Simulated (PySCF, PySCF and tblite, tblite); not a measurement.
# C₆H₈N₂: conformers and averaged spectra

Which conformers does C₆H₈N₂ (`CNc1cccnc1`) populate, and what do their averaged NMR parameters look like?

Computed with tblite 0.8.0 (tight binding) and PySCF 2.14.0 (DFT, with response routines of our own); each step states its level. Atoms count from 0 throughout.

## 1. The starting structure

16 atoms, charge 0, multiplicity 1; geometry from: MMFF94s geometry.

Bonds of the start (Å): C0–H10 1.10, C0–H8 1.09, C0–H9 1.10, C0–N1 1.44, C2–C3 1.40, C2–C7 1.39, C3–C4 1.40, C3–H12 1.08, C4–C5 1.38, C4–H13 1.09, C5–H14 1.08, C5–N6 1.34, C7–H15 1.09, N1–C2 1.40, N1–H11 1.01, N6–C7 1.35.

## 2. GFN2-xTB relaxation, conformer 1

The job: settings as JSON, then the geometry in Å.

```
{"job": {"xc": "GFN2-xTB", "basis": "xTB", "kind": "relax"}, "charge": 0, "multiplicity": 1}
C     -2.557200    -0.230400    -0.148700
N     -1.432100     0.647000     0.018800
C     -0.110400     0.195500     0.025200
C      0.918600     1.123500     0.192100
C      2.249100     0.695700     0.206100
C      2.509800    -0.648100     0.012700
N      1.556500    -1.573500    -0.165500
C      0.279500    -1.124700    -0.149100
H     -2.530700    -0.728500    -1.121300
H     -2.617800    -0.982600     0.648900
H     -3.490300     0.359600    -0.104800
H     -1.607600     1.627300     0.165700
H      0.695100     2.171800     0.353900
H      3.062000     1.406100     0.334500
H      3.530400    -1.014400     0.007800
H     -0.462500    -1.915300    -0.287600
```

Launch:

```sh
> OMP_NUM_THREADS=1 python ens_run.py task.json out
```

This one command runs the whole study; its stages follow in the order run.

Log:

```text
step      E/eV     max force
  0    -619.04277    1.930
  1    -619.10934    0.983
  2    -619.12813    0.350
  3    -619.13682    0.219
  4    -619.14185    0.184
  5    -619.14440    0.113
  6    -619.14673    0.114
  7    -619.14843    0.126
  8    -619.14917    0.069
  9    -619.14944    0.047
 10    -619.14965    0.038
 11    -619.14965    0.038
 12    -619.14974    0.031
 13    -619.14988    0.029
 14    -619.15001    0.028
 15    -619.15012    0.032
 16    -619.15027    0.029
 17    -619.15041    0.029
 18    -619.15052    0.027
 19    -619.15061    0.025
 20    -619.15073    0.034
 21    -619.15088    0.037
 22    -619.15100    0.030
 23    -619.15107    0.019
 24    -619.15110    0.019
 25    -619.15114    0.016
 26    -619.15119    0.020
 27    -619.15124    0.015
 28    -619.15127    0.012
 29    -619.15129    0.012
 30    -619.15131    0.010
 31    -619.15132    0.009
 32    -619.15133    0.006
 33    -619.15134    0.008
 34    -619.15135    0.009
 35    -619.15136    0.012
 36    -619.15138    0.012
 37    -619.15141    0.014
 38    -619.15145    0.023
 39    -619.15156    0.038
 40    -619.15172    0.065
 41    -619.15202    0.067
 42    -619.15306    0.089
 43    -619.15200    0.319
 44    -619.15401    0.075
 45    -619.15456    0.077
 46    -619.15555    0.112
 47    -619.15648    0.092
 48    -619.15689    0.055
 49    -619.15719    0.037
 50    -619.15740    0.034
 51    -619.15755    0.054
 52    -619.15766    0.027
 53    -619.15781    0.028
 54    -619.15799    0.056
 55    -619.15834    0.091
 56    -619.15873    0.095
 57    -619.15905    0.062
 58    -619.15929    0.034
 59    -619.15951    0.049
 60    -619.15975    0.069
 61    -619.15999    0.072
 62    -619.16022    0.049
 63    -619.16044    0.034
 64    -619.16064    0.047
 65    -619.16081    0.048
 66    -619.16095    0.037
 67    -619.16104    0.021
 68    -619.16111    0.023
 69    -619.16116    0.025
 70    -619.16121    0.019
 71    -619.16125    0.017
 72    -619.16129    0.015
 73    -619.16133    0.022
 74    -619.16138    0.020
 75    -619.16144    0.019
 76    -619.16151    0.020
 77    -619.16158    0.022
 78    -619.16163    0.019
 79    -619.16166    0.015
 80    -619.16169    0.014
 81    -619.16171    0.013
 82    -619.16173    0.012
 83    -619.16175    0.012
 84    -619.16177    0.010
 85    -619.16179    0.009
 86    -619.16180    0.009
 87    -619.16182    0.010
 88    -619.16183    0.010
 89    -619.16184    0.007
 90    -619.16185    0.008
 91    -619.16186    0.006
 92    -619.16187    0.004
```

Relaxing gained 0.119 eV and moved the atoms by 0.11 Å on average (rms).

GFN2-xTB relaxation, conformer 2:

The job: settings as JSON, then the geometry in Å.

```
{"job": {"xc": "GFN2-xTB", "basis": "xTB", "kind": "relax"}, "charge": 0, "multiplicity": 1}
C     -2.438900    -0.403600     0.292000
N     -1.453200     0.630300     0.093400
C     -0.119400     0.389400    -0.066800
C      0.460700    -0.866400     0.140300
C      1.832300    -0.998100     0.022400
C      2.593100     0.117100    -0.291300
N      2.057700     1.312400    -0.490200
C      0.754800     1.442100    -0.386100
H     -2.472600    -1.136500    -0.533100
H     -2.220000    -0.940800     1.223700
H     -3.419900     0.064000     0.386500
H     -1.803300     1.504900    -0.382100
H     -0.149500    -1.722200     0.385700
H      2.302200    -1.958700     0.171400
H      3.668000     0.060700    -0.391400
H      0.362100     2.437000    -0.562700
```

Log:

```text
step      E/eV     max force
  0    -619.11253    1.750
  1    -619.15045    0.536
  2    -619.15452    0.151
  3    -619.15600    0.099
  4    -619.15648    0.068
  5    -619.15669    0.045
  6    -619.15685    0.038
  7    -619.15698    0.035
  8    -619.15711    0.032
  9    -619.15726    0.040
 10    -619.15746    0.054
 11    -619.15771    0.061
 12    -619.15803    0.057
 13    -619.15836    0.053
 14    -619.15862    0.042
 15    -619.15882    0.032
 16    -619.15901    0.042
 17    -619.15923    0.039
 18    -619.15945    0.038
 19    -619.15964    0.041
 20    -619.15981    0.038
 21    -619.16000    0.041
 22    -619.16019    0.034
 23    -619.16032    0.024
 24    -619.16040    0.019
 25    -619.16046    0.022
 26    -619.16053    0.023
 27    -619.16060    0.022
 28    -619.16066    0.020
 29    -619.16071    0.019
 30    -619.16078    0.024
 31    -619.16086    0.029
 32    -619.16097    0.040
 33    -619.16109    0.042
 34    -619.16123    0.033
 35    -619.16138    0.034
 36    -619.16149    0.028
 37    -619.16153    0.012
 38    -619.16155    0.011
 39    -619.16157    0.010
 40    -619.16159    0.009
 41    -619.16160    0.009
 42    -619.16161    0.009
 43    -619.16162    0.009
 44    -619.16163    0.008
 45    -619.16164    0.009
 46    -619.16165    0.008
 47    -619.16166    0.008
 48    -619.16166    0.006
 49    -619.16167    0.005
 50    -619.16167    0.003
 51    -619.16167    0.002
```

The energy fell by 0.049 eV, and the atoms moved 0.07 Å (root mean square).

## 3. DFT optimisation, start 1: PBE0-D3(BJ)/def2-SVP

The job: settings as JSON, then the geometry in Å.

```
{"job": {"kind": "geom", "xc": "PBE0", "basis": "def2-SVP", "d3": "d3bj", "grid": 1, "maxiter": 40}, "charge": 0, "multiplicity": 1}
C     -2.533150    -0.238326    -0.114888
N     -1.409300     0.664210    -0.139810
C     -0.112405     0.227572    -0.045765
C      0.920704     1.140180     0.199003
C      2.226824     0.696628     0.230779
C      2.475726    -0.652950     0.021942
N      1.512178    -1.528280    -0.205831
C      0.263737    -1.109016    -0.239427
H     -2.487383    -0.908416    -0.974486
H     -2.566729    -0.844712     0.798704
H     -3.450245     0.342854    -0.182871
H     -1.577140     1.580010     0.248746
H      0.684704     2.183794     0.360899
H      3.037689     1.383992     0.418573
H      3.480455    -1.051661     0.040614
H     -0.473265    -1.876933    -0.427592
```

Log:

```text
step      E/eV     max force
  0     -9314.76983   0.6913
  1     -9314.80952   0.2633
  2     -9314.80866   0.1168
  3     -9314.81209   0.0688
  4     -9314.81235   0.1076
  5     -9314.81294   0.0198
```

Wall time 72 s (1 thread of Intel Xeon Platinum 8259CL at 2.50GHz, shared host); peak memory 0.59 GiB.

Relaxing gained 0.043 eV and moved the atoms by 0.05 Å on average (rms).

## 4. DFT optimisation, start 2: PBE0-D3(BJ)/def2-SVP

The job: settings as JSON, then the geometry in Å.

```
{"job": {"kind": "geom", "xc": "PBE0", "basis": "def2-SVP", "d3": "d3bj", "grid": 1, "maxiter": 40}, "charge": 0, "multiplicity": 1}
C     -2.437256    -0.403113     0.255953
N     -1.455659     0.646852     0.145311
C     -0.119687     0.392796    -0.032033
C      0.464465    -0.856850     0.193560
C      1.833570    -0.993040     0.048782
C      2.585913     0.110542    -0.319941
N      2.045811     1.299211    -0.543177
C      0.746225     1.433323    -0.405329
H     -2.456320    -1.058311    -0.624211
H     -2.229549    -1.011430     1.137661
H     -3.419973     0.046995     0.377561
H     -1.779800     1.506688    -0.269720
H     -0.138137    -1.706564     0.475909
H      2.306937    -1.948548     0.217505
H      3.657829     0.049647    -0.446531
H      0.349864     2.423418    -0.599745
```

Log:

```text
step      E/eV     max force
  0     -9314.78829   0.7402
  1     -9314.82394   0.2958
  2     -9314.82546   0.1220
  3     -9314.82765   0.0701
  4     -9314.82786   0.0581
  5     -9314.82809   0.0233
```

Wall time 71 s (1 thread of Intel Xeon Platinum 8259CL at 2.50GHz, shared host); peak memory 0.59 GiB.

Gain 0.040 eV; displacement 0.05 Å root mean square.

## 5. Shieldings, conformer 1: wB97X-D/pcSseg-1 in chloroform

The job: settings as JSON, then the geometry in Å.

```
{"job": {"xc": "wB97X-D", "basis": "pcSseg-1", "solvent": "chloroform", "kind": "nmr", "pop": true}, "charge": 0, "multiplicity": 1}
C     -2.530002    -0.244648    -0.133854
N     -1.418255     0.658462    -0.075004
C     -0.114676     0.241026    -0.023038
C      0.932840     1.154557     0.194893
C      2.241075     0.697273     0.216352
C      2.487935    -0.663463     0.020603
N      1.509516    -1.538763    -0.180647
C      0.254132    -1.110379    -0.198971
H     -2.501264    -0.858487    -1.049874
H     -2.577910    -0.936671     0.729427
H     -3.463192     0.333171    -0.158534
H     -1.599916     1.595516     0.254688
H      0.708631     2.215491     0.341304
H      3.067812     1.391396     0.384019
H      3.511236    -1.054074     0.030746
H     -0.515561    -1.871461    -0.363521
```

Log:

```text
coarse grid: 13600 points
cycle   1  E = -342.7108126718  dE =  1.620e+00  |g| = 3.359e-01  |ddm| = 3.746e+00
cycle   2  E = -342.7273118866  dE = -1.650e-02  |g| = 2.936e-01  |ddm| = 6.946e-01
cycle   3  E = -342.7440025361  dE = -1.669e-02  |g| = 5.586e-02  |ddm| = 2.601e-01
cycle   4  E = -342.7447351306  dE = -7.326e-04  |g| = 1.919e-02  |ddm| = 7.442e-02
cycle   5  E = -342.7448232902  dE = -8.816e-05  |g| = 5.578e-03  |ddm| = 2.477e-02
cycle   6  E = -342.7448324297  dE = -9.139e-06  |g| = 1.574e-03  |ddm| = 7.941e-03
final grid: 132208 points
cycle   7  E = -342.7913536980  dE = -1.796e-04  |g| = 4.803e-03  |ddm| = 4.970e-02
cycle   8  E = -342.7913566386  dE = -2.941e-06  |g| = 4.187e-03  |ddm| = 8.910e-03
cycle   9  E = -342.7913601644  dE = -3.526e-06  |g| = 7.037e-04  |ddm| = 2.978e-03
cycle  10  E = -342.7913603135  dE = -1.492e-07  |g| = 2.395e-04  |ddm| = 1.332e-03
cycle  11  E = -342.7913603318  dE = -1.829e-08  |g| = 6.641e-05  |ddm| = 3.348e-04
cycle  12  E = -342.7913603346  dE = -2.833e-09  |g| = 3.429e-05  |ddm| = 1.662e-04
cycle  13  E = -342.7913603353  dE = -6.322e-10  |g| = 1.113e-05  |ddm| = 6.899e-05
converged SCF energy = -342.7913603353

GIAO shielding tensors (ppm)
atom      isotropic    diamagn.    paramagn.     s11        s22        s33       span
  0 C      154.730     243.462     -88.732    131.447    151.150    181.592     50.144
  1 N      198.136     327.565    -129.430    164.172    177.526    252.708     88.537
  2 C       34.276     257.087    -222.811    -54.518      3.151    154.196    208.714
  3 C       58.820     253.651    -194.831    -34.592     45.340    165.711    200.303
  4 C       53.457     257.591    -204.135    -64.119     50.192    174.297    238.416
  5 C       41.258     252.196    -210.938    -64.578     42.394    145.959    210.537
  6 N      -89.834     332.769    -422.603   -393.396   -182.562    306.457    699.852
  7 C       49.588     252.205    -202.617    -40.276     42.403    146.637    186.912
  8 H       28.508      28.906      -0.398     24.787     25.858     34.881     10.094
  9 H       28.718      28.816      -0.099     24.693     26.159     35.301     10.608
 10 H       28.329      26.894       1.436     23.602     26.825     34.560     10.957
 11 H       27.994      35.020      -7.026     18.300     28.941     36.742     18.442
 12 H       24.342      32.125      -7.783     20.430     24.023     28.572      8.141
 13 H       24.128      29.752      -5.624     21.485     23.618     27.281      5.796
 14 H       23.334      28.525      -5.191     19.596     23.887     26.517      6.921
 15 H       23.413      32.074      -8.661     18.554     22.625     29.060     10.505
```

Wall time 46 s (1 thread of Intel Xeon Platinum 8259CL at 2.50GHz, shared host); peak memory 1 GiB.

Key values: HOMO -7.65 eV, LUMO 1.13 eV; dipole 4.70 D.

The fields below are evaluated on a grid from the run's orbitals.

Frontier orbitals at wB97X-D/pcSseg-1, with the share of their density that lies nearest to each atom:

```
orbital  energy (eV)                                                 lies on
   HOMO        -7.65  N1 32 %; C5, C7 about 15 % each; C2, C3 about 9 % each
   LUMO         1.13                               N6 24 %; C3 23 %; C7 16 %
```

ELF in a plane through or near 14 of the atoms.

Ten even steps from '0' (0.00) to '9' (1.00):
```
0000000000000000000000000000
0000000000000000000000000000
0000000000000000000000000000
0000000015640000000000000000
0000000058982049920000000000
0000252039982199940000000000
0003999437447599910110000000
0005999848377459601430000000
0002899474534573015652000000
0000123666104884134316640000
0000002533537258659379994000
0000178851837848436489994000
0000699976632512797119970000
0000599941599602999202300000
0000048400899910899300000000
0000000000899920154000000000
0000000000278400000000000000
0000000000000000000000000000
0000000000000000000000000000
0000000000000000000000000000
```
The map spans 12.1 Å across and 9.6 Å up, centred on the molecule. Atoms in the plane (x, y in Å): C0 (2.5, 0.1), N1 (1.4, -0.7), C2 (0.1, -0.2), C3 (-1.0, -1.1), C4 (-2.3, -0.6), C5 (-2.5, 0.8), N6 (-1.4, 1.6), C7 (-0.2, 1.1), H10 (3.4, -0.5), H11 (1.5, -1.7), H12 (-0.8, -2.2), H13 (-3.1, -1.3), H14 (-3.5, 1.2), H15 (0.6, 1.9).

On the surface of density 0.002 e/bohr³ the electrostatic potential runs from -2.28 V near N6 to 2.19 V near H11.

## 6. Single-point energy, conformer 1: B3LYP/def2-TZVP in chloroform

Changed since step 5:

```diff
@@ -1,2 +1,2 @@
-{"job": {"xc": "wB97X-D", "basis": "pcSseg-1", "solvent": "chloroform", "kind": "nmr", "pop": true}, "charge": 0, "multiplicity": 1}
+{"job": {"xc": "B3LYP", "basis": "def2-TZVP", "solvent": "chloroform", "kind": "sp"}, "charge": 0, "multiplicity": 1}
 C     -2.530002    -0.244648    -0.133854
```

Log:

```text
coarse grid: 13600 points
cycle   1  E = -343.0519151846  dE =  1.230e+00  |g| = 4.246e-01  |ddm| = 3.347e+00
cycle   2  E = -343.0373451786  dE =  1.457e-02  |g| = 5.077e-01  |ddm| = 1.850e+00
cycle   3  E = -343.0967038873  dE = -5.936e-02  |g| = 1.017e-01  |ddm| = 1.151e+00
cycle   4  E = -343.0983514366  dE = -1.648e-03  |g| = 5.081e-02  |ddm| = 1.292e-01
cycle   5  E = -343.0989477500  dE = -5.963e-04  |g| = 1.034e-02  |ddm| = 5.899e-02
cycle   6  E = -343.0989697764  dE = -2.203e-05  |g| = 4.764e-03  |ddm| = 1.534e-02
cycle   7  E = -343.0989751872  dE = -5.411e-06  |g| = 5.352e-04  |ddm| = 3.982e-03
final grid: 132208 points
cycle   8  E = -343.0863467380  dE = -7.712e-05  |g| = 6.307e-03  |ddm| = 1.332e-01
cycle   9  E = -343.0863441744  dE =  2.564e-06  |g| = 7.078e-03  |ddm| = 1.806e-02
cycle  10  E = -343.0863557529  dE = -1.158e-05  |g| = 1.120e-03  |ddm| = 1.053e-02
cycle  11  E = -343.0863559759  dE = -2.230e-07  |g| = 4.826e-04  |ddm| = 1.489e-03
cycle  12  E = -343.0863560272  dE = -5.128e-08  |g| = 8.688e-05  |ddm| = 5.098e-04
cycle  13  E = -343.0863560284  dE = -1.265e-09  |g| = 4.791e-05  |ddm| = 1.487e-04
cycle  14  E = -343.0863560290  dE = -5.880e-10  |g| = 7.470e-06  |ddm| = 4.960e-05
converged SCF energy = -343.0863560290
```

It took 32 s on 1 thread of Intel Xeon Platinum 8259CL at 2.50GHz, shared host; peak memory 1.1 GiB.

In short: HOMO -5.69 eV, LUMO -0.79 eV; dipole 4.79 D.

## 7. Shieldings, conformer 2: wB97X-D/pcSseg-1 in chloroform

The job: settings as JSON, then the geometry in Å.

```
{"job": {"xc": "wB97X-D", "basis": "pcSseg-1", "solvent": "chloroform", "kind": "nmr", "pop": false}, "charge": 0, "multiplicity": 1}
C     -2.430841    -0.402110     0.268553
N     -1.465169     0.639904     0.087529
C     -0.123797     0.401632    -0.045881
C      0.456565    -0.859731     0.164741
C      1.835466    -0.995320     0.031329
C      2.603478     0.112936    -0.314024
N      2.061810     1.313244    -0.525798
C      0.756007     1.451291    -0.396942
H     -2.433946    -1.142973    -0.555656
H     -2.257157    -0.952545     1.209637
H     -3.434256     0.039983     0.331213
H     -1.796379     1.527633    -0.262747
H     -0.158277    -1.721357     0.429994
H      2.310079    -1.965995     0.192958
H      3.689624     0.031906    -0.426625
H      0.341026     2.453118    -0.576726
```

Log:

```text
coarse grid: 13600 points
cycle   1  E = -342.7077715125  dE =  1.625e+00  |g| = 3.368e-01  |ddm| = 3.747e+00
cycle   2  E = -342.7241500742  dE = -1.638e-02  |g| = 2.961e-01  |ddm| = 6.972e-01
cycle   3  E = -342.7412548921  dE = -1.710e-02  |g| = 5.438e-02  |ddm| = 2.619e-01
cycle   4  E = -342.7419584253  dE = -7.035e-04  |g| = 1.944e-02  |ddm| = 7.427e-02
cycle   5  E = -342.7420481624  dE = -8.974e-05  |g| = 5.712e-03  |ddm| = 2.484e-02
cycle   6  E = -342.7420576930  dE = -9.531e-06  |g| = 1.538e-03  |ddm| = 8.114e-03
final grid: 132208 points
cycle   7  E = -342.7918620499  dE = -1.760e-04  |g| = 5.646e-03  |ddm| = 4.682e-02
cycle   8  E = -342.7918644006  dE = -2.351e-06  |g| = 5.515e-03  |ddm| = 9.795e-03
cycle   9  E = -342.7918701624  dE = -5.762e-06  |g| = 5.808e-04  |ddm| = 3.310e-03
cycle  10  E = -342.7918702699  dE = -1.075e-07  |g| = 2.781e-04  |ddm| = 1.328e-03
cycle  11  E = -342.7918702926  dE = -2.267e-08  |g| = 7.980e-05  |ddm| = 4.057e-04
cycle  12  E = -342.7918702955  dE = -2.900e-09  |g| = 3.907e-05  |ddm| = 1.635e-04
cycle  13  E = -342.7918702963  dE = -8.478e-10  |g| = 1.163e-05  |ddm| = 8.996e-05
converged SCF energy = -342.7918702963

GIAO shielding tensors (ppm)
atom      isotropic    diamagn.    paramagn.     s11        s22        s33       span
  0 C      155.052     244.011     -88.958    132.021    151.335    181.800     49.779
  1 N      199.240     327.629    -128.389    161.823    181.630    254.268     92.445
  2 C       33.492     256.966    -223.474    -56.313      3.833    152.957    209.270
  3 C       65.615     255.023    -189.409    -29.626     45.134    181.336    210.961
  4 C       53.155     256.793    -203.638    -65.365     49.172    175.657    241.022
  5 C       42.289     252.502    -210.213    -62.567     43.553    145.880    208.447
  6 N      -87.945     333.212    -421.157   -383.060   -180.727    299.953    683.013
  7 C       43.488     251.430    -207.942    -46.764     45.812    131.416    178.180
  8 H       28.770      29.161      -0.390     24.856     26.093     35.362     10.506
  9 H       28.575      29.309      -0.734     24.837     25.912     34.976     10.140
 10 H       28.279      27.011       1.268     23.518     26.738     34.580     11.062
 11 H       27.820      34.638      -6.818     18.361     28.293     36.806     18.445
 12 H       24.499      33.212      -8.712     20.313     23.705     29.479      9.166
 13 H       24.070      30.327      -6.257     21.431     23.363     27.415      5.984
 14 H       23.372      28.457      -5.086     19.631     23.908     26.575      6.944
 15 H       23.301      31.002      -7.701     18.713     22.921     28.270      9.557
```

Run time: 35 s. Hardware: 1 thread of Intel Xeon Platinum 8259CL at 2.50GHz, shared host; peak memory 1.1 GiB.

In short: HOMO -7.63 eV, LUMO 1.17 eV; dipole 4.62 D.

## 8. Single-point energy, conformer 2: B3LYP/def2-TZVP in chloroform

Changed since step 7:

```diff
@@ -1,2 +1,2 @@
-{"job": {"xc": "wB97X-D", "basis": "pcSseg-1", "solvent": "chloroform", "kind": "nmr", "pop": false}, "charge": 0, "multiplicity": 1}
+{"job": {"xc": "B3LYP", "basis": "def2-TZVP", "solvent": "chloroform", "kind": "sp"}, "charge": 0, "multiplicity": 1}
 C     -2.430841    -0.402110     0.268553
```

Log:

```text
coarse grid: 13600 points
cycle   1  E = -343.0509676053  dE =  1.232e+00  |g| = 4.270e-01  |ddm| = 3.326e+00
cycle   2  E = -343.0343363553  dE =  1.663e-02  |g| = 5.177e-01  |ddm| = 1.658e+00
cycle   3  E = -343.0962534232  dE = -6.192e-02  |g| = 1.022e-01  |ddm| = 1.015e+00
cycle   4  E = -343.0979787139  dE = -1.725e-03  |g| = 4.968e-02  |ddm| = 1.176e-01
cycle   5  E = -343.0985429967  dE = -5.643e-04  |g| = 1.115e-02  |ddm| = 5.352e-02
cycle   6  E = -343.0985690172  dE = -2.602e-05  |g| = 4.957e-03  |ddm| = 1.570e-02
cycle   7  E = -343.0985749888  dE = -5.972e-06  |g| = 5.152e-04  |ddm| = 4.201e-03
final grid: 132208 points
cycle   8  E = -343.0867886546  dE = -7.886e-05  |g| = 6.761e-03  |ddm| = 1.108e-01
cycle   9  E = -343.0867849363  dE =  3.718e-06  |g| = 7.853e-03  |ddm| = 1.997e-02
cycle  10  E = -343.0867990386  dE = -1.410e-05  |g| = 1.318e-03  |ddm| = 1.085e-02
cycle  11  E = -343.0867993735  dE = -3.348e-07  |g| = 4.492e-04  |ddm| = 1.490e-03
cycle  12  E = -343.0867994167  dE = -4.323e-08  |g| = 1.001e-04  |ddm| = 4.553e-04
cycle  13  E = -343.0867994185  dE = -1.857e-09  |g| = 5.162e-05  |ddm| = 1.570e-04
cycle  14  E = -343.0867994192  dE = -6.870e-10  |g| = 7.070e-06  |ddm| = 4.857e-05
converged SCF energy = -343.0867994192
```

It took 32 s on 1 thread of Intel Xeon Platinum 8259CL at 2.50GHz, shared host; peak memory 1.1 GiB.

This run: HOMO -5.67 eV, LUMO -0.75 eV; dipole 4.62 D.

(Continued in part 2 of 2.)
